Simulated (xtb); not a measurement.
# C2H5NOSi (SMILES [H]/N=C\[SiH2]C=O): GFN1-xTB

Aim: the vertical singlet–triplet gap of C2H5NOSi at GFN1-xTB, from 2 runs. 

The results are computed with xtb 6.7.1.

17 further runs of the same task are left out: 17 set aside as unsound or not needed.

## (1) The system as given

C2H5NOSi: 10 atoms, total charge 0, spin state singlet. As SMILES, `[H]/N=C\[SiH2]C=O`. Geometry: relaxed at GFN2-xTB. This is one conformer, not always the lowest.

Bond lengths: N1–C2 1.256 Å, C2–Si3 1.913 Å, Si3–C4 1.916 Å, C4–O5 1.204 Å, N1–H6 1.020 Å, C2–H7 1.091 Å, Si3–H8 1.459 Å, Si3–H9 1.463 Å, C4–H10 1.113 Å. Some angles: N1–C2–Si3 128.9°, C2–Si3–C4 104.9°, Si3–C4–O5 124.1°, N1–C2–H7 114.1°, Si3–C2–H7 117.0°, C2–N1–H6 115.8°, C2–Si3–H8 110.9°, C2–Si3–H9 108.0°, C4–Si3–H8 110.5°, C4–Si3–H9 107.6°.

## (2) Energy and forces at GFN1-xTB

Input file mol.coord:

```
$coord
      0.274293746989      2.446155982022      3.703126211078  n
      0.703110399190      1.997440513729      1.412060052104  c
     -1.231288851022      0.018613802328     -0.913682581257  si
      1.002291839240     -2.632728642306     -1.959268046012  c
      0.677410123895     -4.834732009026     -1.487403432693  o
     -1.311148677049      1.630380111282      4.434034481561  h
      2.416581768171      2.884780312809      0.686178453113  h
     -3.469480473029     -1.030467655758      0.309121399466  h
     -1.766459289516      1.583892848616     -3.128725058237  h
      2.704689413132     -2.063335263695     -3.055441479124  h
$end
```

Command:

```
$ xtb mol.coord --gfn 1 --grad --parallel 1 > out.txt
```

What it wrote:

```text
* xtb version 6.7.1
[...]
          :  # basis functions                  36          :
[...]
          :  # electrons                        28          :
[...]
          :  Hamiltonian                  GFN1-xTB          :
[...]
          :  net charge                          0          :
          :  unpaired electrons                  0          :
[...]
   *** convergence criteria satisfied after 11 iterations ***
[...]
         ::                     SUMMARY                     ::
         :::::::::::::::::::::::::::::::::::::::::::::::::::::
         :: total energy             -16.578659079719 Eh    ::
         :: gradient norm              0.056529780049 Eh/a0 ::
         :: HOMO-LUMO gap              2.237897236795 eV    ::
         ::.................................................::
         :: SCC energy               -16.747064652937 Eh    ::
         :: -> electrostatic           0.055192362255 Eh    ::
         :: repulsion energy           0.171727097605 Eh    ::
         :: dispersion energy         -0.003321524386 Eh    ::
         :: halogen bond corr.         0.000000000000 Eh    ::
         :: add. restraining           0.000000000000 Eh    ::
         :: total charge              -0.000000000000 e     ::
         :::::::::::::::::::::::::::::::::::::::::::::::::::::
[...]
        14        2.0000           -0.4119512             -11.2098 (HOMO)
        15                         -0.3297100              -8.9719 (LUMO)
[...]
     #   Z sym  total        # sym  WBO       # sym  WBO       # sym  WBO
 ---------------------------------------------------------------------------
     1   7 n    3.045 --     2 c    1.887     6 h    0.951     3 si   0.138
     2   6 c    3.920 --     1 n    1.887     3 si   1.010     7 h    0.937
     3  14 si   4.152 --     2 c    1.010     4 c    0.935     8 h    0.920
                             9 h    0.916     1 n    0.138     5 o    0.137
     4   6 c    3.768 --     5 o    1.823     3 si   0.935    10 h    0.920
     5   8 o    2.048 --     4 c    1.823     3 si   0.137
     6   1 h    0.979 --     1 n    0.951
     7   1 h    1.023 --     2 c    0.937
     8   1 h    0.991 --     3 si   0.920
     9   1 h    0.992 --     3 si   0.916
    10   1 h    1.020 --     4 c    0.920
 ---------------------------------------------------------------------------
[...]
          | TOTAL ENERGY              -16.578659079719 Eh   |
          | GRADIENT NORM               0.056529780049 Eh/α |
          | HOMO-LUMO GAP               2.237897236795 eV   |
           -------------------------------------------------
[...]
```

Standard error:

```text
normal termination of xtb
```

It took 0.025 s on 1 thread of Intel Xeon 6975P-C (Granite Rapids), shared host.

## (3) The triplet

Input file .CHRG:

```
0
```

Input file .UHF:

```
2
```

Input file in.coord:

```
$coord angs
     0.1451500     1.2944500     1.9596100  N
     0.3720700     1.0570000     0.7472300  C
    -0.6515700     0.0098500    -0.4835000  Si
     0.5303900    -1.3931800    -1.0368000  C
     0.3584700    -2.5584300    -0.7871000  O
    -0.6938300     0.8627600     2.3463900  H
     1.2788000     1.5265600     0.3631100  H
    -1.8359700    -0.5453000     0.1635800  H
    -0.9347700     0.8381600    -1.6556500  H
     1.4312600    -1.0918700    -1.6168700  H
$end
```

Command:

```
$ xtb in.coord --gfn 1 --grad --json -P 1 > xtb.out
```

What it wrote:

```text
* xtb version 6.7.1
[...]
          :  # basis functions                  36          :
[...]
          :  # electrons                        28          :
[...]
          :  Hamiltonian                  GFN1-xTB          :
[...]
          :  net charge                          0          :
          :  unpaired electrons                  2          :
[...]
   *** convergence criteria satisfied after 17 iterations ***
[...]
         ::                     SUMMARY                     ::
         :::::::::::::::::::::::::::::::::::::::::::::::::::::
         :: total energy             -16.493402093238 Eh    ::
         :: gradient norm              0.109411362180 Eh/a0 ::
         :: HOMO-LUMO gap              0.706851765525 eV    ::
         ::.................................................::
         :: SCC energy               -16.661807666461 Eh    ::
         :: -> electrostatic           0.053164193336 Eh    ::
         :: repulsion energy           0.171727097609 Eh    ::
         :: dispersion energy         -0.003321524386 Eh    ::
         :: halogen bond corr.         0.000000000000 Eh    ::
         :: add. restraining           0.000000000000 Eh    ::
         :: total charge              -0.000000000000 e     ::
         :::::::::::::::::::::::::::::::::::::::::::::::::::::
[...]
        15        1.0000           -0.3177248              -8.6457 (HOMO)
        16        0.0000           -0.2917485              -7.9389 (LUMO)
[...]
     #   Z sym  total        # sym  WBO       # sym  WBO       # sym  WBO
 ---------------------------------------------------------------------------
     1   7 N    3.162 --     2 C    1.741     6 H    0.924     4 C    0.159
                             3 Si   0.143     5 O    0.142
     2   6 C    3.918 --     1 N    1.741     3 Si   0.996     7 H    0.917
                             4 C    0.102
     3  14 Si   4.192 --     2 C    0.996     4 C    0.956     8 H    0.924
                             9 H    0.919     5 O    0.148     1 N    0.143
     4   6 C    3.794 --     5 O    1.659     3 Si   0.956    10 H    0.868
                             1 N    0.159     2 C    0.102
     5   8 O    2.103 --     4 C    1.659     3 Si   0.148     1 N    0.142
     6   1 H    0.970 --     1 N    0.924
     7   1 H    1.017 --     2 C    0.917
     8   1 H    0.991 --     3 Si   0.924
     9   1 H    0.993 --     3 Si   0.919
[...]
          | TOTAL ENERGY              -16.493402093238 Eh   |
          | GRADIENT NORM               0.109411362180 Eh/α |
          | HOMO-LUMO GAP               0.706851765525 eV   |
           -------------------------------------------------
[...]
```

Standard error:

```text
normal termination of xtb
```

Run time: 0.029 s. Hardware: 1 thread of Intel Xeon 6975P-C (Granite Rapids), shared host.

## (4) What came out

Level: GFN1-xTB.

```
                                        quantity         value
                           singlet: total energy  -16.57866 Eh
                          singlet: dipole moment        2.72 D
                            singlet: HOMO energy     -11.21 eV
                            singlet: LUMO energy      -8.97 eV
                          singlet: HOMO–LUMO gap       2.24 eV
                      singlet: dispersion energy  -8.72 kJ/mol
               singlet: largest force on an atom    1.661 eV/Å
                           triplet: total energy  -16.49340 Eh
                          triplet: dipole moment        3.04 D
            triplet: HOMO energy (partly filled)      -8.65 eV
                            triplet: LUMO energy      -7.94 eV
                      triplet: dispersion energy  -8.72 kJ/mol
               triplet: largest force on an atom    3.345 eV/Å
vertical energy of the triplet above the singlet      2.320 eV
```

**Reading.** The method runs without spin polarisation, so open shells lack the exchange term that lowers high spin: such gaps come out too high and can have the wrong sign. The largest force (singlet) is 1.66 eV/Å: the shape isn't a stationary point for this species at this level. At this shape the triplet lies 2.32 eV (53 kcal/mol) above the singlet. Mulliken charges (triplet) run from -0.44 on O5 to +0.27 on Si3.
